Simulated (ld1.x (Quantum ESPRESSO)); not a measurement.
# Pseudopotential generation for Ta: ultrasoft, PBE, part 2 of 2

Task: generate the file, and judge it by its errors in other configurations, its logarithmic derivatives, its ghosts and its cutoff.

ld1.x (Quantum ESPRESSO) 7.5; PBE, scalar-relativistic. Earlier steps stand in the parts before.

### Step 3. Transferability test

The input, Ta.test.in:

```
 &input
   title='Ta', zed=73., rel=1, dft='PBE', iswitch=2,
   config='[Xe] 4f14 5d3 6s1.5 6p0'
 /
 &test
   file_pseudo='Ta.UPF', nconf=8,
   configts(1)='5d3 6s1.5 6p0',
   configts(2)='5d3 6s2 6p0',
   configts(3)='5d3 6s1 6p0',
   configts(4)='5d3 6s0 6p0',
   configts(5)='5d1 6s0 6p0',
   configts(6)='5d2 6s2 6p1',
   configts(7)='5d2 6s2 6p0',
   configts(8)='5d3 6s0 6p1'
 /
```

Run with:

```bash
ld1.x < Ta.test.in > Ta.test.out
```

Ta.test.out, the pseudopotential blocks:

```text
     ---------------------- Testing the pseudopotential ----------------------

     Ta
     scalar relativistic calculation

     atomic number is 73.00   valence charge is  5.00
     dft =PBE   lsd =0 sic =0 latt =0  beta=0.20 tr2=1.0E-14
     mesh =1273 r(mesh) = 100.43799 xmin = -7.00 dx = 0.01250

     n l     nl             e AE (Ry)        e PS (Ry)    De AE-PS (Ry)
     3 2     5D   1( 3.00)       -0.50765       -0.50765        0.00000
     1 0     6S   1( 1.50)       -0.62035       -0.62035        0.00000
     2 1     6P   1( 0.00)       -0.28613       -0.28613        0.00000

     eps = 2.5E-16  iter =  3

     Etot =  -31208.873240 Ry,  -15604.436620 Ha, -424618.352018 eV
     Etotps =   -11.245104 Ry,      -5.622552 Ha,    -152.997438 eV

     Ekin =       5.431479 Ry,       2.715739 Ha,      73.899036 eV
     Encl =     -22.338780 Ry,     -11.169390 Ha,    -303.934588 eV
     Ehrt =       7.328493 Ry,       3.664246 Ha,      99.709221 eV
     Ecxc =      -4.839419 Ry,      -2.419710 Ha,     -65.843651 eV
     (Ecc =      -1.873717 Ry,      -0.936858 Ha,     -25.493213 eV)
     Epseu=       3.173123 Ry,       1.586562 Ha,      43.172544 eV

     ---------------------- End of pseudopotential test ----------------------

     ---------------------- Testing the pseudopotential ----------------------

     Ta
     scalar relativistic calculation

     atomic number is 73.00   valence charge is  5.00
     dft =PBE   lsd =0 sic =0 latt =0  beta=0.20 tr2=1.0E-14
     mesh =1273 r(mesh) = 100.43799 xmin = -7.00 dx = 0.01250

     n l     nl             e AE (Ry)        e PS (Ry)    De AE-PS (Ry)
     3 2     5D   1( 3.00)       -0.26390       -0.26352       -0.00039
     1 0     6S   1( 2.00)       -0.40000       -0.39992       -0.00007
     2 1     6P   1( 0.00)       -0.10225       -0.10215       -0.00010

     eps = 2.4E-15  iter =  9

     Etot =  -31209.127623 Ry,  -15604.563811 Ha, -424621.813070 eV
     Etotps =   -11.499550 Ry,      -5.749775 Ha,    -156.459351 eV
     dEtot_ae =      -0.254383 Ry
     dEtot_ps =      -0.254446 Ry,   Delta E=       0.000063 Ry

     Ekin =       5.257949 Ry,       2.628975 Ha,      71.538041 eV
     Encl =     -23.563482 Ry,     -11.781741 Ha,    -320.597502 eV
     Ehrt =       8.504121 Ry,       4.252060 Ha,     115.704456 eV
     Ecxc =      -5.013935 Ry,      -2.506968 Ha,     -68.218064 eV
     (Ecc =      -1.873717 Ry,      -0.936858 Ha,     -25.493213 eV)
     Epseu=       3.315797 Ry,       1.657899 Ha,      45.113718 eV

     ---------------------- End of pseudopotential test ----------------------

     ---------------------- Testing the pseudopotential ----------------------

     Ta
     scalar relativistic calculation

     atomic number is 73.00   valence charge is  5.00
     dft =PBE   lsd =0 sic =0 latt =0  beta=0.20 tr2=1.0E-14
     mesh =1273 r(mesh) = 100.43799 xmin = -7.00 dx = 0.01250

     n l     nl             e AE (Ry)        e PS (Ry)    De AE-PS (Ry)
     3 2     5D   1( 3.00)       -0.77071       -0.77204        0.00133
     1 0     6S   1( 1.00)       -0.85403       -0.85426        0.00024
     2 1     6P   1( 0.00)       -0.48603       -0.48618        0.00015

     eps = 1.1E-15  iter =  7

     Etot =  -31208.505287 Ry,  -15604.252643 Ha, -424613.345757 eV
     Etotps =   -10.876962 Ry,      -5.438481 Ha,    -147.988607 eV
     dEtot_ae =       0.367953 Ry
     dEtot_ps =       0.368142 Ry,   Delta E=      -0.000189 Ry

     Ekin =       5.613713 Ry,       2.806856 Ha,      76.378454 eV
     Encl =     -20.976370 Ry,     -10.488185 Ha,    -285.398047 eV
     Ehrt =       6.184304 Ry,       3.092152 Ha,      84.141744 eV
     Ecxc =      -4.651347 Ry,      -2.325673 Ha,     -63.284797 eV
     (Ecc =      -1.873717 Ry,      -0.936858 Ha,     -25.493213 eV)
     Epseu=       2.952737 Ry,       1.476369 Ha,      40.174039 eV

     ---------------------- End of pseudopotential test ----------------------

     ---------------------- Testing the pseudopotential ----------------------

     Ta
     scalar relativistic calculation

     atomic number is 73.00   valence charge is  5.00
     dft =PBE   lsd =0 sic =0 latt =0  beta=0.20 tr2=1.0E-14
     mesh =1273 r(mesh) = 100.43799 xmin = -7.00 dx = 0.01250

     n l     nl             e AE (Ry)        e PS (Ry)    De AE-PS (Ry)
     3 2     5D   1( 3.00)       -1.34589       -1.35385        0.00796  !
     1 0     6S   1( 0.00)       -1.35483       -1.35634        0.00152
     2 1     6P   1( 0.00)       -0.92183       -0.92256        0.00073

     eps = 5.1E-15  iter =  7

     Etot =  -31207.404855 Ry,  -15603.702428 Ha, -424598.373628 eV
     Etotps =    -9.775389 Ry,      -4.887695 Ha,    -133.000946 eV
     dEtot_ae =       1.468385 Ry
     dEtot_ps =       1.469715 Ry,   Delta E=      -0.001330 Ry

     Ekin =       6.014679 Ry,       3.007340 Ha,      81.833883 eV
     Encl =     -17.867671 Ry,      -8.933836 Ha,    -243.102053 eV
     Ehrt =       4.083296 Ry,       2.041648 Ha,      55.556078 eV
     Ecxc =      -4.248980 Ry,      -2.124490 Ha,     -57.810313 eV
     (Ecc =      -1.873717 Ry,      -0.936858 Ha,     -25.493213 eV)
     Epseu=       2.243286 Ry,       1.121643 Ha,      30.521460 eV

     ---------------------- End of pseudopotential test ----------------------

     ---------------------- Testing the pseudopotential ----------------------

     Ta
     scalar relativistic calculation

     atomic number is 73.00   valence charge is  5.00
     dft =PBE   lsd =0 sic =0 latt =0  beta=0.20 tr2=1.0E-14
     mesh =1273 r(mesh) = 100.43799 xmin = -7.00 dx = 0.01250

     n l     nl             e AE (Ry)        e PS (Ry)    De AE-PS (Ry)
     3 2     5D   1( 1.00)       -3.02439       -3.06742        0.04302  !
     1 0     6S   1( 0.00)       -2.70378       -2.72299        0.01921  !
     2 1     6P   1( 0.00)       -2.09820       -2.12502        0.02681  !

     eps = 3.1E-17  iter =  9

     Etot =  -31203.094456 Ry,  -15601.547228 Ha, -424539.727651 eV
     Etotps =    -5.401333 Ry,      -2.700667 Ha,     -73.488880 eV
     dEtot_ae =       5.778784 Ry
     dEtot_ps =       5.843771 Ry,   Delta E=      -0.064987 Ry

     Ekin =       2.936379 Ry,       1.468189 Ha,      39.951471 eV
     Encl =      -6.399232 Ry,      -3.199616 Ha,     -87.065986 eV
     Ehrt =       0.499299 Ry,       0.249649 Ha,       6.793304 eV
     Ecxc =      -2.677611 Ry,      -1.338806 Ha,     -36.430755 eV
     (Ecc =      -1.873717 Ry,      -0.936858 Ha,     -25.493213 eV)
     Epseu=       0.239832 Ry,       0.119916 Ha,       3.263086 eV

     ---------------------- End of pseudopotential test ----------------------

     ---------------------- Testing the pseudopotential ----------------------

     Ta
     scalar relativistic calculation

     atomic number is 73.00   valence charge is  5.00
     dft =PBE   lsd =0 sic =0 latt =0  beta=0.20 tr2=1.0E-14
     mesh =1273 r(mesh) = 100.43799 xmin = -7.00 dx = 0.01250

     n l     nl             e AE (Ry)        e PS (Ry)    De AE-PS (Ry)
     3 2     5D   1( 2.00)       -0.45271       -0.46819        0.01548  !
     1 0     6S   1( 2.00)       -0.51556       -0.51869        0.00313
     2 1     6P   1( 1.00)       -0.17252       -0.17062       -0.00190

     eps = 2.9E-15  iter = 10

     Etot =  -31208.908170 Ry,  -15604.454085 Ha, -424618.827270 eV
     Etotps =   -11.272287 Ry,      -5.636144 Ha,    -153.367284 eV
     dEtot_ae =      -0.034930 Ry
     dEtot_ps =      -0.027183 Ry,   Delta E=      -0.007747 Ry

     Ekin =       4.630191 Ry,       2.315096 Ha,      62.996958 eV
     Encl =     -21.567285 Ry,     -10.783642 Ha,    -293.437854 eV
     Ehrt =       7.699409 Ry,       3.849705 Ha,     104.755800 eV
     Ecxc =      -4.706972 Ry,      -2.353486 Ha,     -64.041621 eV
     (Ecc =      -1.873717 Ry,      -0.936858 Ha,     -25.493213 eV)
     Epseu=       2.672369 Ry,       1.336185 Ha,      36.359433 eV

     ---------------------- End of pseudopotential test ----------------------

     ---------------------- Testing the pseudopotential ----------------------

     Ta
     scalar relativistic calculation

     atomic number is 73.00   valence charge is  5.00
     dft =PBE   lsd =0 sic =0 latt =0  beta=0.20 tr2=1.0E-14
     mesh =1273 r(mesh) = 100.43799 xmin = -7.00 dx = 0.01250

     n l     nl             e AE (Ry)        e PS (Ry)    De AE-PS (Ry)
     3 2     5D   1( 2.00)       -0.88971       -0.90383        0.01412  !
     1 0     6S   1( 2.00)       -0.92122       -0.92476        0.00354
     2 1     6P   1( 0.00)       -0.52768       -0.52577       -0.00191

     eps = 6.7E-16  iter = 14

     Etot =  -31208.563101 Ry,  -15604.281551 Ha, -424614.132363 eV
     Etotps =   -10.929129 Ry,      -5.464565 Ha,    -148.698377 eV
     dEtot_ae =       0.310139 Ry
     dEtot_ps =       0.315975 Ry,   Delta E=      -0.005836 Ry

     Ekin =       4.523046 Ry,       2.261523 Ha,      61.539175 eV
     Encl =     -19.410005 Ry,      -9.705003 Ha,    -264.086577 eV
     Ehrt =       5.750835 Ry,       2.875418 Ha,      78.244102 eV
     Ecxc =      -4.426657 Ry,      -2.213329 Ha,     -60.227738 eV
     (Ecc =      -1.873717 Ry,      -0.936858 Ha,     -25.493213 eV)
     Epseu=       2.633652 Ry,       1.316826 Ha,      35.832661 eV

     ---------------------- End of pseudopotential test ----------------------

     ---------------------- Testing the pseudopotential ----------------------

     Ta
     scalar relativistic calculation

     atomic number is 73.00   valence charge is  5.00
     dft =PBE   lsd =0 sic =0 latt =0  beta=0.20 tr2=1.0E-14
     mesh =1273 r(mesh) = 100.43799 xmin = -7.00 dx = 0.01250

     n l     nl             e AE (Ry)        e PS (Ry)    De AE-PS (Ry)
     3 2     5D   1( 3.00)       -0.85894       -0.86668        0.00774  !
     1 0     6S   1( 0.00)       -0.91743       -0.91832        0.00089
     2 1     6P   1( 1.00)       -0.53871       -0.53825       -0.00046

     eps = 7.1E-15  iter =  7

     Etot =  -31208.131980 Ry,  -15604.065990 Ha, -424608.266663 eV
     Etotps =   -10.502885 Ry,      -5.251443 Ha,    -142.899036 eV
     dEtot_ae =       0.741260 Ry
     dEtot_ps =       0.742219 Ry,   Delta E=      -0.000959 Ry

     Ekin =       6.027927 Ry,       3.013963 Ha,      82.014125 eV
     Encl =     -20.325747 Ry,     -10.162874 Ha,    -276.545877 eV
     Ehrt =       5.815108 Ry,       2.907554 Ha,      79.118574 eV
     Ecxc =      -4.524360 Ry,      -2.262180 Ha,     -61.557050 eV
     (Ecc =      -1.873717 Ry,      -0.936858 Ha,     -25.493213 eV)
     Epseu=       2.504186 Ry,       1.252093 Ha,      34.071192 eV

     ---------------------- End of pseudopotential test ----------------------
```

The tests as a table, with energies relative to 5d3 6s1.5 6p0. The frozen-core shift comes from a second all-electron run, not shown, with the core orbitals held at their reference shape; it is that run's ΔE less the relaxed one.

```tsv
valence configuration	charge	ΔE all-electron (eV)	error AE − PS (meV)	frozen-core shift (meV)
5d3 6s2 6p0	0	-3.461	+0.9	-0.8
5d3 6s1 6p0	+1	5.006	-2.6	+2.4
5d3 6s0 6p0	+2	19.978	-18	+18
5d1 6s0 6p0	+4	78.624	-884	+980
5d2 6s2 6p1	0	-0.475	-105	+48
5d2 6s2 6p0	+1	4.220	-79	+48
5d3 6s0 6p1	+1	10.085	-13	+7.5
```

### Step 4. Logarithmic derivatives

Taken from the files of the generation run. The phase is arctan(r·u′/u) with u = r·R, unwrapped, with energies in Ry. A pole is an energy at which the radial function vanishes at the test radius. The pseudo phase is shifted by a multiple of π to meet the all-electron one at the reference energy. Levels narrower than the energy grid can be missing from the poles. Left out: d, where the overlap operator is not positive , so their phases aren't trusted. The last column is the largest difference on the grid between −1 and +1 Ry.

```tsv
channel	radius (bohr)	reference (Ry)	poles AE	poles PS	window around the reference with phases within 0.05 rad (Ry)	largest difference near zero (rad)
s	3.73	-0.62	-0.04, 4.03	-1.47, -0.04, 3.95	above -1.5	0.000
p	3.73	-0.29	0.83	0.83, 1.79	below 1.7	0.001
```

Phases (rad) along the scan:

```tsv
E (Ry)	p AE	p PS	s AE	s PS
-3.00	1.407	1.399	1.390	4.531
-2.52	1.381	1.378	1.365	4.506
-2.04	1.350	1.349	1.324	4.466
-1.56	1.302	1.301	1.244	4.386
-1.08	1.204	1.204	0.972	0.972
-0.60	0.887	0.886	-1.005	-1.005
-0.12	-0.790	-0.790	-1.539	-1.539
0.36	-1.420	-1.420	-1.678	-1.678
0.84	-1.573	-1.573	-1.800	-1.800
1.32	-1.664	-1.665	-2.059	-2.058
1.80	-1.764	-4.772	-3.385	-3.383
2.28	-1.973	-5.045	-4.364	-4.366
2.76	-3.111	-5.777	-4.558	-4.561
3.24	-4.333	-7.357	-4.639	-4.642
3.72	-4.545	-7.653	-4.688	-4.693
4.20	-4.627	-7.753	-4.725	-4.733
4.68	-4.675	-7.807	-4.759	-4.775
```

### Step 5. Plane-wave convergence, by spherical Bessel functions

A separate test, outside the generator: the pseudo-atom's Hamiltonian at the reference potential is diagonalised in spherical Bessel functions j_l(qr) that vanish at 20 bohr, with q² up to the cutoff.

No cutoffs are read. The overlap operator is not positive in d (lowest eigenvalue -1.365), so the test is not defined there. Ghost test: ghost state, bound below the all-electron valence or empty levels of the same l: s at -20.1 eV (d not tested).

### Step 6. Outcome

This closing draws on all 2 parts.

| quantity | value |
| --- | --- |
| cutoffs | not determined |
| bound ghosts | s at -20.05 eV |
| largest test error (AE − PS) | -884 meV, for 5d1 6s0 6p0 |
| largest phase difference near zero energy, channels read | 0.001 rad |
| lowest eigenvalue of the overlap (Bessel basis) | -1.365 (d) |

What this shows: A bound ghost (s) makes it unfit for use: electrons can fall into a state that the atom doesn't have. The overlap operator is not positive definite in d, so a plane-wave run would break down once the basis is large enough. The worst unpolarised test, 5d1 6s0 6p0, is off by 884 meV on 78.6 eV; by total energies transferability rates as poor. No cutoffs are read. Near zero energy the phases of the channels with partial waves that could be evaluated agree within 0.001 rad. The pseudo curves have poles with no partner nearby in the atom's: s at -1.47 Ry, p at 1.79 Ry. At positive energy that is a spurious or a displaced resonance.

Run time: the calculation behind this took 2.1 s (wall time) on one thread of Arm Neoverse V2. The machine was shared with other jobs, which can slow a run.
